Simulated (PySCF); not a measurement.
# C₈H₁₁−: runs on many settings, part 3 of 3

PySCF 2.14.0. Atoms count from 0.

**6. Spin-spin couplings: PBE0/pcseg-1**

Job settings and geometry (Å):

```
{"job": {"kind": "j", "xc": "PBE0", "basis": "pcseg-1", "scf": {"aux": "cc-pvdz-ri", "max_cycle": 53}}, "charge": -1, "multiplicity": 1}
C      4.259079    -1.477588     0.910952
C      3.328832    -0.690384     0.770508
C      2.247943     0.315253     0.682171
C      1.261207     0.008907    -0.482941
C      0.217176     1.057868    -0.546639
C     -1.020405     1.016039    -0.035711
C     -1.681131    -0.180529     0.580243
C     -2.660705    -0.841291    -0.395068
H      2.661955     1.328636     0.519798
H      1.661754     0.356195     1.619448
H      0.837162    -0.985261    -0.328449
H      1.835970    -0.010342    -1.414716
H      0.554069     2.004563    -0.960899
H     -1.645743     1.902232    -0.091970
H     -2.230196     0.124713     1.478662
H     -0.930482    -0.910468     0.882299
H     -2.126402    -1.193823    -1.274889
H     -3.163514    -1.689392     0.069754
H     -3.416372    -0.126077    -0.719063
```

With the program's defaults for keys left out, this is: PBE0/pcseg-1 indirect spin-spin coupling, non-relativistic, gas phase.

Log:

```text
final grid: 148760 points
cycle   1  E = -310.8004900776  dE =  7.809e-01  |g| = 5.865e-01  |ddm| = 4.422e+00
cycle   2  E = -310.4823876745  dE =  3.181e-01  |g| = 1.058e+00  |ddm| = 5.918e+00
cycle   3  E = -310.8883059902  dE = -4.059e-01  |g| = 3.232e-01  |ddm| = 5.074e+00
cycle   4  E = -310.9174370549  dE = -2.913e-02  |g| = 1.037e-01  |ddm| = 6.731e-01
cycle   5  E = -310.9192026115  dE = -1.766e-03  |g| = 5.933e-02  |ddm| = 2.314e-01
cycle   6  E = -310.9201328409  dE = -9.302e-04  |g| = 1.294e-02  |ddm| = 8.176e-02
cycle   7  E = -310.9201745073  dE = -4.167e-05  |g| = 3.951e-03  |ddm| = 3.247e-02
cycle   8  E = -310.9201780986  dE = -3.591e-06  |g| = 1.261e-03  |ddm| = 6.956e-03
cycle   9  E = -310.9201785173  dE = -4.187e-07  |g| = 3.547e-04  |ddm| = 2.556e-03
cycle  10  E = -310.9201785499  dE = -3.254e-08  |g| = 8.722e-05  |ddm| = 6.653e-04
cycle  11  E = -310.9201785519  dE = -2.049e-09  |g| = 1.872e-05  |ddm| = 1.921e-04
cycle  12  E = -310.9201785520  dE = -9.277e-11  |g| = 7.199e-06  |ddm| = 4.999e-05
converged SCF energy = -310.9201785520

Indirect spin-spin couplings (Hz)
  i      j    bonds     total        FC       PSO       DSO        SD
  0 C    1 C    1     45.055    45.115    -0.109     0.049         -
  0 C    2 C    2     -6.459    -6.535     0.215    -0.139         -
  0 C    3 C    3      4.753     4.843    -0.033    -0.057         -
  0 C    4 C    4      0.414     0.383     0.088    -0.056         -
  0 C    8 H    3      4.386     4.286     0.526    -0.426         -
  0 C    9 H    3      4.295     4.200     0.516    -0.421         -
  0 C   10 H    4     -0.239    -0.179     0.074    -0.133         -
  0 C   11 H    4     -0.262    -0.190     0.076    -0.149         -
  1 C    2 C    1     64.806    66.087    -1.499     0.218         -
  1 C    3 C    2     -2.266    -2.172    -0.134     0.041         -
  1 C    4 C    3      5.364     5.319     0.082    -0.038         -
  1 C    5 C    4      0.163     0.139     0.057    -0.033         -
  1 C    8 H    2     -8.168    -8.062    -0.009    -0.097         -
  1 C    9 H    2     -7.850    -7.752    -0.007    -0.091         -
  1 C   10 H    3      1.671     1.604    -0.086     0.154         -
  1 C   11 H    3      1.744     1.664    -0.053     0.134         -
  1 C   12 H    4     -0.232    -0.187     0.127    -0.171         -
  2 C    3 C    1     43.523    43.412    -0.109     0.219         -
  2 C    4 C    2     -3.766    -3.639    -0.170     0.042         -
  2 C    5 C    3      5.546     5.469     0.091    -0.014         -
  2 C    6 C    4     -1.071    -1.073    -0.001     0.003         -
  2 C    7 C    5      1.772     1.775     0.025    -0.028         -
  2 C    8 H    1    141.408   139.829     0.708     0.871         -
  2 C    9 H    1    143.793   142.261     0.649     0.883         -
  2 C   10 H    2     -3.871    -3.985     0.151    -0.037         -
  2 C   11 H    2     -5.553    -5.694     0.200    -0.059         -
  2 C   12 H    3      1.881     1.866     0.037    -0.022         -
  2 C   13 H    4     -2.325    -2.289     0.179    -0.215         -
  2 C   14 H    5      1.337     1.360     0.058    -0.081         -
  2 C   15 H    5      0.324     0.251    -0.128     0.201         -
  2 C   17 H    6      0.311     0.347     0.091    -0.127         -
  3 C    4 C    1     54.706    56.179    -1.702     0.229         -
  3 C    5 C    2     -1.985    -1.586    -0.376    -0.023         -
  3 C    6 C    3      2.621     2.746    -0.149     0.024         -
  3 C    7 C    4     -1.060    -1.057     0.004    -0.008         -
  3 C    8 H    2     -2.562    -2.657     0.144    -0.049         -
  3 C    9 H    2     -2.790    -2.875     0.113    -0.028         -
  3 C   10 H    1    141.991   140.447     0.570     0.974         -
  3 C   11 H    1    146.574   145.017     0.642     0.914         -
  3 C   12 H    2      1.388     1.625    -0.051    -0.186         -
  3 C   13 H    3      6.100     6.399     0.138    -0.437         -
  3 C   14 H    4     -0.615    -0.500     0.102    -0.218         -
  3 C   17 H    5     -0.214    -0.164     0.088    -0.137         -
  4 C    5 C    1     90.138    99.457    -9.520     0.201         -
  4 C    6 C    2     -0.810    -0.512    -0.278    -0.020         -
  4 C    7 C    3      6.026     5.981     0.073    -0.029         -
  4 C    8 H    3      2.134     2.035    -0.060     0.159         -
  4 C    9 H    3      1.502     1.356    -0.002     0.147         -
  4 C   10 H    2     -2.434    -2.114    -0.221    -0.098         -
  4 C   11 H    2     -5.575    -5.340    -0.146    -0.089         -
  4 C   12 H    1    149.852   148.968    -0.033     0.917         -
  4 C   13 H    2     -4.339    -2.520    -1.436    -0.382         -
  4 C   14 H    3      7.487     7.713     0.158    -0.384         -
  4 C   15 H    3      3.479     3.806    -0.402     0.075         -
  4 C   16 H    4     -0.347    -0.367    -0.062     0.082         -
  4 C   17 H    4      0.835     0.926     0.205    -0.295         -
  4 C   18 H    4     -0.281    -0.247     0.140    -0.174         -
  5 C    6 C    1     56.614    57.521    -1.129     0.222         -
  5 C    7 C    2     -5.406    -5.222    -0.201     0.018         -
  5 C    8 H    4     -0.416    -0.424     0.145    -0.137         -
  5 C    9 H    4     -0.464    -0.523    -0.078     0.137         -
  5 C   10 H    3      3.798     4.119    -0.358     0.037         -
  5 C   11 H    3      8.809     9.015     0.190    -0.397         -
  5 C   12 H    2     -3.356    -1.642    -1.358    -0.356         -
  5 C   13 H    1    151.697   150.467     0.317     0.913         -
  5 C   14 H    2     -6.442    -6.314    -0.038    -0.089         -
  5 C   15 H    2     -4.115    -3.911    -0.126    -0.078         -
  5 C   16 H    3      1.766     1.720    -0.024     0.070         -
  5 C   17 H    3      7.919     8.088     0.232    -0.400         -
  5 C   18 H    3      2.563     2.520    -0.046     0.089         -
  6 C    7 C    1     44.061    43.964    -0.079     0.177         -
  6 C   11 H    4     -0.744    -0.636     0.125    -0.233         -
  6 C   12 H    3      8.164     8.412     0.193    -0.440         -
  6 C   13 H    2      2.964     3.126     0.042    -0.205         -
  6 C   14 H    1    137.827   136.130     0.837     0.859         -
  6 C   15 H    1    139.557   138.051     0.598     0.907         -
  6 C   16 H    2     -3.580    -3.660     0.226    -0.146         -
  6 C   17 H    2     -1.998    -2.045     0.238    -0.191         -
  6 C   18 H    2     -3.430    -3.499     0.240    -0.171         -
  7 C   10 H    5      0.285     0.234    -0.084     0.135         -
  7 C   11 H    5      1.665     1.704     0.090    -0.129         -
  7 C   12 H    4     -2.700    -2.631     0.195    -0.264         -
  7 C   13 H    3      1.906     1.913     0.101    -0.107         -
  7 C   14 H    2     -4.639    -4.672     0.231    -0.198         -
  7 C   15 H    2     -3.483    -3.513     0.200    -0.169         -
  7 C   16 H    1    135.158   133.726     0.795     0.637         -
  7 C   17 H    1    130.265   128.679     0.978     0.607         -
  7 C   18 H    1    130.553   128.983     0.936     0.634         -
  8 H    9 H    2    -12.572   -12.329     1.572    -1.815         -
  8 H   10 H    3      8.847     9.684     1.732    -2.569         -
  8 H   11 H    3      2.395     2.349     0.281    -0.236         -
  8 H   12 H    4      0.166    -0.269    -0.689     1.125         -
  8 H   14 H    6     -0.209     0.001     0.436    -0.645         -
  8 H   15 H    6     -0.202    -0.032     0.374    -0.544         -
  8 H   16 H    7     -0.160     0.013     0.428    -0.601         -
  8 H   17 H    7     -0.257    -0.025     0.541    -0.774         -
  8 H   18 H    7     -0.203     0.008     0.489    -0.700         -
  9 H   10 H    3      2.766     2.704     0.177    -0.116         -
  9 H   11 H    3      8.355     9.199     1.772    -2.615         -
  9 H   12 H    4     -0.504    -0.298     0.523    -0.729         -
  9 H   15 H    6      0.562     0.011    -1.170     1.722         -
  9 H   18 H    7     -0.151     0.013     0.409    -0.573         -
 10 H   11 H    2    -11.995   -11.738     1.627    -1.884         -
 10 H   12 H    3      8.383     9.379     1.687    -2.683         -
 10 H   13 H    4     -1.581    -0.886     0.969    -1.664         -
 10 H   14 H    5     -0.238    -0.020     0.473    -0.691         -
 10 H   15 H    5      0.709    -0.377    -2.350     3.436         -
 10 H   16 H    6      0.456     0.006    -1.012     1.461         -
 10 H   18 H    6     -0.233    -0.027     0.401    -0.607         -
 11 H   12 H    3      4.708     4.629     0.149    -0.070         -
 11 H   13 H    4     -1.928    -1.371     1.005    -1.562         -
 11 H   14 H    5      0.673     1.141     0.925    -1.394         -
 11 H   15 H    5     -0.216     0.005     0.495    -0.716         -
 11 H   18 H    6     -0.200     0.048     0.484    -0.732         -
 12 H   13 H    3      8.480     8.828    -0.193    -0.154         -
 12 H   14 H    4     -1.899    -1.339     0.993    -1.552         -
 12 H   15 H    4     -1.563    -0.863     0.965    -1.665         -
 12 H   17 H    5     -0.494    -0.049     0.882    -1.328         -
 12 H   18 H    5     -0.150     0.117     0.486    -0.752         -
 13 H   14 H    3      4.186     4.141     0.187    -0.143         -
 13 H   15 H    3      7.135     8.129     1.703    -2.697         -
 13 H   16 H    4     -0.535    -0.215     0.635    -0.955         -
 13 H   17 H    4     -0.689    -0.206     1.039    -1.521         -
 14 H   15 H    2    -12.481   -12.113     1.690    -2.059         -
 14 H   16 H    3     10.310    11.262     1.880    -2.832         -
 14 H   17 H    3      2.173     2.284     0.350    -0.461         -
 14 H   18 H    3      2.060     2.191     0.448    -0.579         -
 15 H   16 H    3      2.741     2.800     0.247    -0.306         -
 15 H   17 H    3      1.805     1.920     0.323    -0.438         -
 15 H   18 H    3     10.674    11.616     1.838    -2.780         -
 16 H   17 H    2    -11.890   -11.283     2.073    -2.681         -
 16 H   18 H    2    -12.229   -11.676     2.015    -2.567         -
 17 H   18 H    2    -11.622   -11.027     2.106    -2.702         -
```

Run time: 32 s. Hardware: 1 thread of Intel Xeon Platinum 8488C, shared host; peak memory 0.86 GiB.

A normal end doesn't make this result sound: the fitting basis cc-pvdz-ri is not made for Coulomb and exchange fitting here. Its HOMO lies at -0.47 eV, against 0.43 eV in step 5 (PBE0/6-31G), a different level, so the two don't compare directly.

**7. What came out**

The summary covers parts 1 to 3.

| quantity | value |
| --- | --- |
| 13C shifts against TMS (PBE0/pcSseg-1) | 177.3, 147.5, 131.0, 95.5, 40.5, 32.5, 24.4, 19.0 ppm |
| 1H shifts against TMS (PBE0/pcSseg-1, means over atoms taken as alike) | 5.96, 5.28, 2.60, 2.28, 2.14, 0.83 ppm |
| lowest singlet (PBE0/def2-SVPD) | 3.27 eV (379 nm), f = 0.013 |
| brightest single state of those computed | state 6, 3.87 eV, f = 0.030 |
| lowest triplet | 3.22 eV |
| largest coupling of the table (PBE0/6-31G) | 1J(C,H) C5–H13, 156.6 Hz |
| property runs in this session | 5, of which 1 failed and 1 gave unsound results |

In words: Single values in the summary come from the first run of each kind that ended normally (PBE0/pcSseg-1; PBE0/def2-SVPD; PBE0/6-31G), which need not be the best level. At PBE0/pcSseg-1: Shielding is most anisotropic at C0 (span 349 ppm, paramagnetic term -281 ppm). The lowest singlet, at 3.27 eV, is HOMO→LUMO 0.85 and is weak; of the 6 states computed, the strongest absorption comes from state 6 at 3.87 eV (the last computed, so partners may be missing). The lowest triplet lies 0.06 eV below the lowest singlet (triplets in Tamm-Dancoff, singlets in full TDDFT). The lowest singlet lies above −ε(HOMO); no detachment energy was computed, so the anion's states may not be bound. Of the pairs tabulated at PBE0/6-31G, C5–H13 couples most strongly (156.6 Hz; Fermi contact 155.1 Hz). Couplings across rotatable bonds belong to this one conformer; where others are populated, the observed values are averages, and the simulated multiplets take (2 J gauche + J anti)/3 across rotating chain bonds. Couplings from bases without tight functions are rough. 
